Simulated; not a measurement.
# TaC2: from a guess to a relaxed structure, part 2 of 3

Aim: relax a trial structure of TaC2 and see where it ends.

DFT PBE, scalar-relativistic, plane waves, PAW. Earlier steps stand in the parts before.

## (3) Coarse relaxation

Contents of input.yaml:

```yaml
crystal:
  lattice:
    - [0.0, 3.56647289, 3.56647289]
    - [3.56647289, 0.0, 3.56647289]
    - [3.56647289, 3.56647289, 0.0]
  atoms:
    - { symbol: Ta, position: [0.5, 0.5, 0.5] }
    - { symbol: Ta, position: [0.75, 0.75, 0.75] }
    - { symbol: C, position: [0.125, 0.125, 0.125] }
    - { symbol: C, position: [0.625, 0.125, 0.125] }
    - { symbol: C, position: [0.125, 0.125, 0.625] }
    - { symbol: C, position: [0.125, 0.625, 0.125] }
basis:
  ecutwfc: 420
kpoints:
  mp_grid: { grid: [4, 4, 4] }
hamiltonian:
  xc: pbe
scf:
  occupations: { method: gaussian, width: 0.1 }
  lower_state_search: "off"
output:
  forces: true
  stress: true
  eigenvalues: true
relax:
  adjacent_minimum: "off"
  f_tol: 0.04
  max_steps: 70
  cell: { stress_tol: 0.4 }
```

Run with:

```sh
dft run input.yaml --threads 1 --pin off --max-ram 2560MiB --backend cpu --events-out ev --progress --plain --runs-dir out
```

The program printed:

```text
Warning: RAYON_NUM_THREADS=1 ignored (pool sized by the plan → 1); use --threads N
Engine: dft, x86_64-unknown-linux-gnu
Pseudopotentials: kind: paw
Pseudopotential: Ta, paw, valence charge 13, recommended cutoff 420 eV (normal), Ta.paw
Pseudopotential: C, paw, valence charge 4, recommended cutoff 420 eV (normal), C.paw
Functional definition: PBE
  parameter kappa = 0.804
  parameter beta = 0.06672455060314922
  exchange = pbe_x(kappa = kappa, mu = beta*pi^2/3)
  correlation = pbe_c(beta = beta)
Crystal: 6 atoms, lattice volume = 90.729 Å³
Basis set: ecut = 420 eV, 1807 PW (Γ), exchange–correlation on 72×72×72 points (8 copies of the dense FFT grid, shifted against one another)
Bands: 27, of which v1, the nominal top of the filled ones, is band 21 counted from 1 (20 counted from 0)
Symmetry: 48 space group operations
Space group: Fd-3m (ITA 227), of the structure as read, at distance tolerance 4.5e-5 Å
k-points: 8 of 64
Non-local potential: Ta, projectors of the file, l = 0: 3, l = 1: 2, l = 2: 2, l = 3: 1
Non-local potential: C, projectors of the file, l = 0: 2, l = 1: 2, l = 2: 1
PAW form: soft (Blöchl's): semilocal exchange-correlation on the pseudo side does not see the compensation charge
PAW one-centre angular grid: Ta, 590 points (default); XC on 64 Gauss nodes
PAW one-centre angular grid: C, 110 points (default); XC on 64 Gauss nodes
Initial density: superposition of atomic densities (neutral atoms: chi_scale 0, normalization atom), corrected by the library's trained network
Initial wavefunctions: pseudopotential atomic-orbital guess
Functional: x = pbe(κ = 0.804, μ = 0.2195149727645171), c = pbe(β = 0.06672455060314922)
SCF iter   1: F=—  HF=-20849.301293 eV  |F-HF|=—  |Δ(HF+E_count)|=         —  Δρ=5.51e-3  dr2=3.21e-2  ethr=1.77e-3  ⟨swp⟩=4.1  Hψ=894  notcnv=0
preconditioner: auto → Kerker (q_TF=auto, 2.400 Å⁻¹)  [metal: Δε(μ)=0.053 eV  Ē_g=5.811 eV  σ=0.100 eV  W_gap=0.29  n_scr=14 (ndim 8)  ℏωp=19.9 eV  f_vac=0.000  D(μ)=5.53/eV (n_scr^D=58)]
SCF iter   2: F=—  HF=-20849.298237 eV  |F-HF|=—  |Δ(HF+E_count)|=   3.06e-3  Δρ=2.72e-3  dr2=6.18e-3  ethr=7.65e-5  ⟨swp⟩=1.0  Hψ=280  notcnv=0
SCF iter   3: F=—  HF=-20849.297665 eV  |F-HF|=—  |Δ(HF+E_count)|=   5.72e-4  Δρ=5.33e-4  dr2=2.97e-4  ethr=1.47e-5  ⟨swp⟩=2.2  Hψ=275  notcnv=0
SCF iter   4: F=—  HF=-20849.297627 eV  |F-HF|=—  |Δ(HF+E_count)|=   3.77e-5  Δρ=1.19e-4  dr2=8.21e-6  ethr=7.07e-7  ⟨swp⟩=2.2  Hψ=296  notcnv=0
SCF iter   5: F=—  HF=-20849.297626 eV  |F-HF|=—  |Δ(HF+E_count)|=   5.06e-7  Δρ=1.13e-5  dr2=9.73e-8  ethr=1.95e-8  ⟨swp⟩=2.4  Hψ=309  notcnv=0
SCF iter   6: F=-20849.297626 eV  HF=-20849.297626 eV  |F-HF|=9.50e-10  |Δ(HF+E_count)|=   4.87e-8  Δρ=1.83e-6  dr2=1.82e-9  ethr=2.32e-10  ⟨swp⟩=6.0  Hψ=871  notcnv=0
SCF 1 converged in 6 iterations: F = -20849.297626 eV  dr2 = 1.82e-9
relax step   1: F+E_penalty+E_count = -20849.29762635 eV  Δ(F+E_penalty+E_count) = +0.000e0 eV  max|allowed force component| = 4.626e-18 eV/Å  Δτ_max = 0.0000 Å  P = -37.751 GPa  Ω = 90.729 Å³  (6 SCF iters, dr2 threshold 1.00e-7 eV, accepted)
Crystal: 6 atoms, lattice volume = 78.096 Å³
Basis set: ecut = 420 eV, 1471 PW (Γ), exchange–correlation on 72×72×72 points (8 copies of the dense FFT grid, shifted against one another)
Initial density: handed on by an earlier stage of this run
Initial wavefunctions: those handed on with the density
iter 1 solved again at ethr=2.83e-4 eV; its pass at ethr=3.10e-3 eV (dr2=1.19e-1 eV) is discarded
SCF iter   1: F=—  HF=-20852.135413 eV  |F-HF|=—  |Δ(HF+E_count)|=         —  Δρ=8.51e-3  dr2=1.16e-1  ethr=2.83e-4  ⟨swp⟩=1.0  Hψ=1274  notcnv=0
preconditioner: auto → Kerker (q_TF=auto, 2.460 Å⁻¹)  [metal: Δε(μ)=0.031 eV  Ē_g=6.428 eV  σ=0.100 eV  W_gap=0.17  n_scr=14 (ndim 8)  ℏωp=21.4 eV  f_vac=0.000  D(μ)=9.40/eV (n_scr^D=136)]
SCF iter   2: F=—  HF=-20852.125608 eV  |F-HF|=—  |Δ(HF+E_count)|=   9.81e-3  Δρ=4.04e-3  dr2=2.08e-2  ethr=2.76e-4  ⟨swp⟩=1.0  Hψ=216  notcnv=0
SCF iter   3: F=—  HF=-20852.122989 eV  |F-HF|=—  |Δ(HF+E_count)|=   2.62e-3  Δρ=7.92e-4  dr2=4.05e-4  ethr=4.95e-5  ⟨swp⟩=1.4  Hψ=231  notcnv=0
SCF iter   4: F=—  HF=-20852.122954 eV  |F-HF|=—  |Δ(HF+E_count)|=   3.42e-5  Δρ=1.42e-4  dr2=1.14e-5  ethr=9.65e-7  ⟨swp⟩=2.2  Hψ=320  notcnv=0
iter 5 did not close the SCF: its close was put off for the readings that it lacked (scf_convergence_deferred on its scf_iter line)
SCF iter   5: F=-20852.122957 eV  HF=-20852.122957 eV  |F-HF|=2.47e-8  |Δ(HF+E_count)|=   2.39e-6  Δρ=1.43e-5  dr2=1.68e-7  ethr=2.71e-8  ⟨swp⟩=2.5  Hψ=348  notcnv=0
SCF iter   6: F=-20852.122957 eV  HF=-20852.122957 eV  |F-HF|=8.00e-11  |Δ(HF+E_count)|=   4.47e-8  Δρ=3.01e-6  dr2=4.96e-9  ethr=3.99e-10  ⟨swp⟩=3.2  Hψ=831  notcnv=0
SCF 2 converged in 6 iterations: F = -20852.122957 eV  dr2 = 4.96e-9
relax step   2: F+E_penalty+E_count = -20852.12295680 eV  Δ(F+E_penalty+E_count) = -2.825e0 eV  max|allowed force component| = 7.016e-17 eV/Å  Δτ_max = 0.0000 Å  P = -32.751 GPa  Ω = 78.096 Å³  energy of the carried Pulay correction = +1.557e-2 eV  (6 SCF iters, dr2 threshold 6.00e-7 eV, accepted)
Crystal: 6 atoms, lattice volume = 66.694 Å³
Basis set: ecut = 420 eV, 1291 PW (Γ), exchange–correlation on 72×72×72 points (8 copies of the dense FFT grid, shifted against one another)
iter 1 solved again at ethr=2.57e-4 eV; its pass at ethr=3.10e-3 eV (dr2=1.08e-1 eV) is discarded
SCF iter   1: F=—  HF=-20854.113361 eV  |F-HF|=—  |Δ(HF+E_count)|=         —  Δρ=9.05e-3  dr2=1.06e-1  ethr=2.57e-4  ⟨swp⟩=1.0  Hψ=1352  notcnv=0
preconditioner: auto → none  [insulator: Δε(μ)=0.201 eV  Ē_g=7.235 eV  σ=0.100 eV  W_gap=0.85  n_scr=14 (ndim 8)  ℏωp=23.2 eV  f_vac=0.000  D(μ)=1.55/eV (n_scr^D=14)  ε∞_Penn≈11.3]
SCF iter   2: F=—  HF=-20854.096881 eV  |F-HF|=—  |Δ(HF+E_count)|=   1.65e-2  Δρ=3.23e-3  dr2=3.58e-3  ethr=2.53e-4  ⟨swp⟩=2.0  Hψ=275  notcnv=0
SCF iter   3: F=—  HF=-20854.097135 eV  |F-HF|=—  |Δ(HF+E_count)|=   2.54e-4  Δρ=1.20e-3  dr2=3.85e-4  ethr=8.52e-6  ⟨swp⟩=2.2  Hψ=295  notcnv=0
SCF iter   4: F=—  HF=-20854.097387 eV  |F-HF|=—  |Δ(HF+E_count)|=   2.52e-4  Δρ=1.48e-4  dr2=5.37e-6  ethr=9.17e-7  ⟨swp⟩=2.4  Hψ=308  notcnv=0
iter 5 did not close the SCF: its close was put off for the readings that it lacked (scf_convergence_deferred on its scf_iter line)
SCF iter   5: F=-20854.097393 eV  HF=-20854.097393 eV  |F-HF|=1.37e-8  |Δ(HF+E_count)|=   6.07e-6  Δρ=1.20e-5  dr2=5.69e-8  ethr=1.28e-8  ⟨swp⟩=2.8  Hψ=391  notcnv=0
SCF iter   6: F=-20854.097393 eV  HF=-20854.097393 eV  |F-HF|=3.82e-10  |Δ(HF+E_count)|=   2.78e-9  Δρ=1.88e-6  dr2=9.22e-10  ethr=1.35e-10  ⟨swp⟩=3.1  Hψ=833  notcnv=0
SCF 3 converged in 6 iterations: F = -20854.097393 eV  dr2 = 9.22e-10
relax step   3: F+E_penalty+E_count = -20854.09739289 eV  Δ(F+E_penalty+E_count) = -1.974e0 eV  max|allowed force component| = 6.399e-17 eV/Å  Δτ_max = 0.0000 Å  P = -19.563 GPa  Ω = 66.694 Å³  energy of the carried Pulay correction = +3.179e-2 eV  (6 SCF iters, dr2 threshold 6.00e-7 eV, accepted)
Crystal: 6 atoms, lattice volume = 56.460 Å³
Basis set: ecut = 420 eV, 1067 PW (Γ), exchange–correlation on 72×72×72 points (8 copies of the dense FFT grid, shifted against one another)
iter 1 solved again at ethr=4.34e-4 eV; its pass at ethr=3.10e-3 eV (dr2=1.82e-1 eV) is discarded
SCF iter   1: F=—  HF=-20854.458113 eV  |F-HF|=—  |Δ(HF+E_count)|=         —  Δρ=1.29e-2  dr2=1.80e-1  ethr=4.34e-4  ⟨swp⟩=1.1  Hψ=1364  notcnv=0
preconditioner: auto → none  [insulator: Δε(μ)=0.113 eV  Ē_g=8.263 eV  σ=0.100 eV  W_gap=0.55  n_scr=14 (ndim 8)  ℏωp=25.2 eV  f_vac=0.000  D(μ)=4.51/eV (n_scr^D=58)  ε∞_Penn≈10.3]
SCF iter   2: F=—  HF=-20854.425042 eV  |F-HF|=—  |Δ(HF+E_count)|=   3.31e-2  Δρ=4.49e-3  dr2=7.39e-3  ethr=4.29e-4  ⟨swp⟩=2.2  Hψ=311  notcnv=0
SCF iter   3: F=—  HF=-20854.424062 eV  |F-HF|=—  |Δ(HF+E_count)|=   9.80e-4  Δρ=1.13e-3  dr2=4.84e-4  ethr=1.76e-5  ⟨swp⟩=2.6  Hψ=312  notcnv=0
SCF iter   4: F=—  HF=-20854.424201 eV  |F-HF|=—  |Δ(HF+E_count)|=   1.40e-4  Δρ=1.81e-4  dr2=5.10e-6  ethr=1.15e-6  ⟨swp⟩=2.1  Hψ=310  notcnv=0
iter 5 did not close the SCF: its close was put off for the readings that it lacked (scf_convergence_deferred on its scf_iter line)
SCF iter   5: F=-20854.424211 eV  HF=-20854.424211 eV  |F-HF|=6.22e-8  |Δ(HF+E_count)|=   9.36e-6  Δρ=1.15e-5  dr2=7.70e-8  ethr=1.21e-8  ⟨swp⟩=2.2  Hψ=393  notcnv=0
SCF iter   6: F=-20854.424211 eV  HF=-20854.424211 eV  |F-HF|=7.09e-10  |Δ(HF+E_count)|=   2.00e-8  Δρ=2.49e-6  dr2=1.87e-9  ethr=1.83e-10  ⟨swp⟩=3.0  Hψ=835  notcnv=0
SCF 4 converged in 6 iterations: F = -20854.424211 eV  dr2 = 1.87e-9
relax step   4: F+E_penalty+E_count = -20854.42421077 eV  Δ(F+E_penalty+E_count) = -3.268e-1 eV  max|allowed force component| = 6.014e-17 eV/Å  Δτ_max = 0.0000 Å  P = +14.503 GPa  Ω = 56.460 Å³  energy of the carried Pulay correction = +4.848e-2 eV  (6 SCF iters, dr2 threshold 6.00e-7 eV, accepted)
Crystal: 6 atoms, lattice volume = 59.623 Å³
Basis set: ecut = 420 eV, 1211 PW (Γ), exchange–correlation on 72×72×72 points (8 copies of the dense FFT grid, shifted against one another)
iter 1 solved again at ethr=4.69e-5 eV; its pass at ethr=3.10e-3 eV (dr2=1.97e-2 eV) is discarded
SCF iter   1: F=—  HF=-20854.569181 eV  |F-HF|=—  |Δ(HF+E_count)|=         —  Δρ=4.14e-3  dr2=1.85e-2  ethr=4.69e-5  ⟨swp⟩=1.0  Hψ=1218  notcnv=0
preconditioner: auto → none  [insulator: Δε(μ)=0.219 eV  Ē_g=7.979 eV  σ=0.100 eV  W_gap=0.86  n_scr=14 (ndim 8)  ℏωp=24.5 eV  f_vac=0.000  D(μ)=2.17/eV (n_scr^D=14)  ε∞_Penn≈10.4]
SCF iter   2: F=—  HF=-20854.565443 eV  |F-HF|=—  |Δ(HF+E_count)|=   3.74e-3  Δρ=1.61e-3  dr2=9.44e-4  ethr=4.40e-5  ⟨swp⟩=2.0  Hψ=271  notcnv=0
SCF iter   3: F=—  HF=-20854.565333 eV  |F-HF|=—  |Δ(HF+E_count)|=   1.10e-4  Δρ=4.22e-4  dr2=6.11e-5  ethr=2.25e-6  ⟨swp⟩=2.6  Hψ=328  notcnv=0
SCF iter   4: F=—  HF=-20854.565367 eV  |F-HF|=—  |Δ(HF+E_count)|=   3.44e-5  Δρ=6.50e-5  dr2=7.14e-7  ethr=1.45e-7  ⟨swp⟩=2.1  Hψ=306  notcnv=0
iter 5 did not close the SCF: its close was put off for the readings that it lacked (scf_convergence_deferred on its scf_iter line)
SCF iter   5: F=-20854.565369 eV  HF=-20854.565369 eV  |F-HF|=3.86e-9  |Δ(HF+E_count)|=   1.50e-6  Δρ=6.20e-6  dr2=1.21e-8  ethr=1.70e-9  ⟨swp⟩=3.0  Hψ=414  notcnv=0
SCF iter   6: F=-20854.565369 eV  HF=-20854.565369 eV  |F-HF|=6.91e-11  |Δ(HF+E_count)|=   1.09e-9  Δρ=1.02e-6  dr2=2.27e-10  ethr=2.89e-11  ⟨swp⟩=1.5  Hψ=672  notcnv=0
SCF 5 converged in 6 iterations: F = -20854.565369 eV  dr2 = 2.27e-10
relax step   5: F+E_penalty+E_count = -20854.56536896 eV  Δ(F+E_penalty+E_count) = -1.412e-1 eV  max|allowed force component| = 9.175e-17 eV/Å  Δτ_max = 0.0000 Å  P = +0.856 GPa  Ω = 59.623 Å³  energy of the carried Pulay correction = +4.308e-2 eV  (6 SCF iters, dr2 threshold 6.00e-7 eV, accepted)
Crystal: 6 atoms, lattice volume = 59.853 Å³
iter 1 solved again at ethr=2.46e-7 eV; its pass at ethr=3.10e-3 eV (dr2=1.03e-4 eV) is discarded
SCF iter   1: F=—  HF=-20854.565611 eV  |F-HF|=—  |Δ(HF+E_count)|=         —  Δρ=2.94e-4  dr2=9.94e-5  ethr=2.46e-7  ⟨swp⟩=2.0  Hψ=1117  notcnv=0
preconditioner: auto → none  [insulator: Δε(μ)=0.225 eV  Ē_g=7.938 eV  σ=0.100 eV  W_gap=0.88  n_scr=14 (ndim 8)  ℏωp=24.5 eV  f_vac=0.000  D(μ)=1.92/eV (n_scr^D=14)  ε∞_Penn≈10.5]
SCF iter   2: F=—  HF=-20854.565590 eV  |F-HF|=—  |Δ(HF+E_count)|=   2.05e-5  Δρ=1.12e-4  dr2=4.48e-6  ethr=2.37e-7  ⟨swp⟩=2.0  Hψ=273  notcnv=0
iter 3 did not close the SCF: its close was put off for the readings that it lacked (scf_convergence_deferred on its scf_iter line)
SCF iter   3: F=-20854.565590 eV  HF=-20854.565590 eV  |F-HF|=5.48e-8  |Δ(HF+E_count)|=   7.01e-7  Δρ=3.36e-5  dr2=4.04e-7  ethr=1.07e-8  ⟨swp⟩=2.2  Hψ=315  notcnv=0
iter 4 did not close the SCF: its close was put off for the readings that it lacked (scf_convergence_deferred on its scf_iter line)
SCF iter   4: F=-20854.565590 eV  HF=-20854.565590 eV  |F-HF|=3.69e-9  |Δ(HF+E_count)|=   1.13e-7  Δρ=4.41e-6  dr2=5.25e-9  ethr=9.62e-10  ⟨swp⟩=2.0  Hψ=308  notcnv=0
iter 5 did not close the SCF: its close was put off for the readings that it lacked (scf_convergence_deferred on its scf_iter line)
SCF iter   5: F=-20854.565590 eV  HF=-20854.565590 eV  |F-HF|=9.82e-11  |Δ(HF+E_count)|=   7.32e-9  Δρ=4.31e-7  dr2=1.54e-10  ethr=1.25e-11  ⟨swp⟩=2.4  Hψ=351  notcnv=0
SCF iter   6: F=-20854.565590 eV  HF=-20854.565590 eV  |F-HF|=3.64e-12  |Δ(HF+E_count)|=  1.46e-11  Δρ=9.07e-8  dr2=5.92e-12  ethr=1.00e-12  ⟨swp⟩=1.0  Hψ=488  notcnv=0
SCF 6 converged in 6 iterations: F = -20854.565590 eV  dr2 = 5.92e-12
relax step   6: F+E_penalty+E_count = -20854.56558971 eV  Δ(F+E_penalty+E_count) = -2.208e-4 eV  max|allowed force component| = 6.630e-17 eV/Å  Δτ_max = 0.0000 Å  P = -0.011 GPa  Ω = 59.853 Å³  energy of the carried Pulay correction = +4.269e-2 eV  (6 SCF iters, dr2 threshold 6.00e-7 eV, accepted)
Basis set: ecut = 420 eV, 1211 PW (Γ), exchange–correlation on 60×60×60 points (8 copies of the dense FFT grid, shifted against one another)
Initial wavefunctions: pseudopotential atomic-orbital guess (no wavefunctions were taken with the density)
iter 1 solved again at ethr=6.82e-8 eV; its pass at ethr=3.10e-3 eV (dr2=2.87e-5 eV) is discarded
SCF iter   1: F=—  HF=-20854.554179 eV  |F-HF|=—  |Δ(HF+E_count)|=         —  Δρ=5.43e-4  dr2=2.64e-5  ethr=6.82e-8  ⟨swp⟩=3.0  Hψ=1454  notcnv=0
preconditioner: auto → none  [insulator: Δε(μ)=0.225 eV  Ē_g=7.937 eV  σ=0.100 eV  W_gap=0.88  n_scr=14 (ndim 8)  ℏωp=24.5 eV  f_vac=0.000  D(μ)=1.91/eV (n_scr^D=14)  ε∞_Penn≈10.5]
SCF iter   2: F=—  HF=-20854.554232 eV  |F-HF|=—  |Δ(HF+E_count)|=   5.27e-5  Δρ=2.69e-4  dr2=5.04e-6  ethr=6.29e-8  ⟨swp⟩=2.4  Hψ=319  notcnv=0
SCF iter   3: F=—  HF=-20854.554245 eV  |F-HF|=—  |Δ(HF+E_count)|=   1.35e-5  Δρ=4.49e-5  dr2=3.44e-7  ethr=1.20e-8  ⟨swp⟩=2.0  Hψ=316  notcnv=0
SCF iter   4: F=—  HF=-20854.554246 eV  |F-HF|=—  |Δ(HF+E_count)|=   5.14e-7  Δρ=5.28e-6  dr2=4.50e-9  ethr=8.18e-10  ⟨swp⟩=2.0  Hψ=316  notcnv=0
iter 5 did not close the SCF: its close was put off for the readings that it lacked (scf_convergence_deferred on its scf_iter line)
SCF iter   5: F=-20854.554246 eV  HF=-20854.554246 eV  |F-HF|=7.28e-12  |Δ(HF+E_count)|=   4.85e-9  Δρ=4.67e-7  dr2=5.67e-11  ethr=1.07e-11  ⟨swp⟩=2.0  Hψ=314  notcnv=0
SCF iter   6: F=-20854.554246 eV  HF=-20854.554246 eV  |F-HF|=1.09e-11  |Δ(HF+E_count)|=  2.55e-11  Δρ=5.02e-8  dr2=5.22e-13  ethr=1.00e-12  ⟨swp⟩=2.0  Hψ=609  notcnv=0
SCF 7 converged in 6 iterations: F = -20854.554246 eV  dr2 = 5.22e-13
relax step   7: F+E_penalty+E_count = -20854.55424566 eV  Δ(F+E_penalty+E_count) = +1.134e-2 eV  max|allowed force component| = 7.247e-17 eV/Å  Δτ_max = 0.0000 Å  P = -0.285 GPa  Ω = 59.853 Å³  stress off target by 2.85e-1 GPa  SCF on the basis re-selected at this cell (its energy is not comparable with the rows above)  (6 SCF iters)
basis re-selected at this cell: Δ(F+E_penalty+E_count) = +1.134e-2 eV, ΔP = -0.275 GPa vs the last step (what re-selecting the basis moved, of the pressure what is left beyond the Pulay correction that the steps carried, after the strain that the cell walked since its last selection, with what the two solves' SCF thresholds leave and, on support functions, any second-order correction that the steps lacked; it is no measure of the basis error at this ecutwfc). The dense FFT grid was sized anew with the basis: this SCF ran on 30×30×30 points, the steps before it on 36×36×36, so part of this shift can come from that change (see relax.cell in the input reference). This SCF's stress stands 2.85e-1 GPa from its target on what of the cell is left free (relax.cell.stress_tol is 4.00e-1 GPa) and its largest allowed force component is 7.25e-17 eV/Å (relax.f_tol is 4.00e-2 eV/Å): within both
SCF converged after 6 iterations
Free energy (F): -20854.554246 eV
Harris-Foulkes:  -20854.554246 eV  (|F-HF|=1.09e-11)
Internal energy: -20854.544687 eV  (E = F + TS)
E sigma→0 (E₀):  -20854.549466 eV
Entropy (-TS):   -0.009559 eV (-1.593 meV/atom)
Fermi energy:    17.331109 eV
--- Per-component energies (eV) ---
  E_band       = -122.682114
  E_kinetic    = 1059.822775
  E_local      = -1284.424030  (includes V_loc(G=0)·N_el)
  E_nonlocal   = 142.291216
  E_hartree    = 423.567454
  E_xc         = -625.583097
  E_vxc        = -641.722567  (∫ρ·V_xc dr)
  E_paw        = -17184.688835  (= ΣΔE_a)
  E_vpaw       = -245.784858  (= ΣTr[D̂ρ^β])
  E_aug_tail   = 0.000438  (compensation charges beyond the density's cutoff)
  E_ewald      = -3385.530606
  E_smearing   = -0.009559  (= −TS)
  E_closure    = -0.000000  (closes the sum)
  Σ components = -20854.554246   (vs F -20854.554246, Δ=0.00e0)
--- Forces (eV/Å), atoms counted from 1 ---
  atom   1  Ta    -0.00000000    -0.00000000    -0.00000000
  atom   2  Ta     0.00000000     0.00000000     0.00000000
  atom   3  C      0.00000000     0.00000000     0.00000000
  atom   4  C      0.00000000     0.00000000     0.00000000
  atom   5  C     -0.00000000    -0.00000000     0.00000000
  atom   6  C     -0.00000000     0.00000000    -0.00000000
  max |Σ_I F_I| component: 9.25e-18 eV/Å
--- Stress (GPa, compression-positive) ---
       -0.285320       0.000000       0.000000
        0.000000      -0.285320      -0.000000
        0.000000       0.000000      -0.285320
  P = ⅓ Tr σ = -0.2853 GPa (-2.853 kbar)
--- Band table (eV; the first three rows and the last of 8) ---
  k-point 0: bands = ["-51.1364", "-50.9207", "-17.9813", "-17.9813", "-17.9813", "-17.2945", "-17.2945", "-17.2945", "0.8716", "8.7527", "8.7527", "8.7527", "9.3780", "10.7490", "10.7490", "10.9009", "10.9009", "10.9009", "17.5814", "17.5814", "17.5814", "17.7760", "20.8465", "20.8465", "20.8465", "21.1609", "21.1609"]
  k-point 1: bands = ["-51.1140", "-50.9435", "-18.0275", "-18.0275", "-17.9918", "-17.3002", "-17.2470", "-17.2470", "1.5348", "6.1894", "8.0517", "8.0517", "9.9499", "11.2534", "11.2534", "12.3242", "12.3242", "12.8872", "16.8233", "16.8233", "16.9614", "19.3072", "19.4975", "19.4975", "20.9019", "20.9277", "21.0442"]
  k-point 2: bands = ["-51.0829", "-50.9751", "-18.0686", "-18.0686", "-18.0058", "-17.3016", "-17.2046", "-17.2046", "2.7170", "4.2866", "7.6627", "7.6627", "9.9438", "11.7315", "11.7315", "14.0418", "14.0418", "14.9247", "15.7096", "15.7096", "17.0539", "17.7407", "18.9309", "18.9309", "19.3603", "19.6914", "19.6914"]
  k-point 7: bands = ["-51.0292", "-51.0292", "-18.1629", "-18.1629", "-17.6492", "-17.6492", "-17.1188", "-17.1188", "3.6249", "3.6249", "7.2157", "7.2157", "11.6110", "11.6110", "12.6304", "12.6304", "14.8390", "14.8390", "16.1708", "16.1708", "16.2907", "16.2907", "18.1835", "18.1835", "19.4265", "19.4265", "19.9058"]
--- Relaxed structure (6 steps of the walk, 6 accepted, 1 SCFs on fresh bases) ---
  F+E_penalty+E_count = -20854.55424566 eV   max|allowed force component| = 7.247e-17 eV/Å   (the final SCF, on the basis selected at the relaxed cell)
  cell:  # Å, volume = 59.8525 Å³
    - [-5.127217691549054e-34, 3.104684861313661, 3.104684861313661]
    - [3.104684861313661, -5.962381472023194e-33, 3.104684861313661]
    - [3.104684861313661, 3.104684861313661, -1.169547111925566e-33]
  atoms:
    - { symbol: Ta, position: [0.5, 0.5, 0.5] }
    - { symbol: Ta, position: [0.7500000000000001, 0.7500000000000001, 0.7500000000000001] }
    - { symbol: C, position: [0.125, 0.125, 0.125] }
    - { symbol: C, position: [0.6250000000000001, 0.125, 0.12499999999999994] }
    - { symbol: C, position: [0.125, 0.125, 0.6250000000000001] }
    - { symbol: C, position: [0.125, 0.6250000000000001, 0.12499999999999994] }
```

Wall time 7.3 s (1 thread of Intel Xeon Platinum 8488C (Sapphire Rapids), shared host); peak memory 0.41 GiB.

Step by step:

```csv
step,energy from step 1 (eV/cell),largest force component (eV/Å),pressure (GPa),volume (Å³)
1,0.0000,0.0000,-37.75,90.73
2,-2.8253,0.0000,-32.75,78.10
3,-4.7998,0.0000,-19.56,66.69
4,-5.1266,0.0000,14.50,56.46
5,-5.2677,0.0000,0.86,59.62
6,-5.2680,0.0000,-0.01,59.85
7,-5.2566,0.0000,-0.29,59.85
```

Step 1 is the start. Step 7 repeats the geometry before it on a plane-wave basis chosen anew for that cell, so its energy need not be comparable with the rows above.

Lengths and angles in the start's conventional setting:

|  | before | after | change |
| --- | --- | --- | --- |
| a (Å) | 7.133 | 6.209 | -12.9 % |
| b (Å) | 7.133 | 6.209 | -12.9 % |
| c (Å) | 7.133 | 6.209 | -12.9 % |
| volume (Å³/atom) | 15.12 | 9.98 | -34.0 % |
| shortest distance (Å) | 2.522 | 2.195 | -12.9 % |
| space group (0.01 Å) | Fd-3m | Fd-3m | same |

Forces and stress were held to the start's 48 operations: a distortion of lower symmetry was not tested.

(Continued in part 3 of 3.)
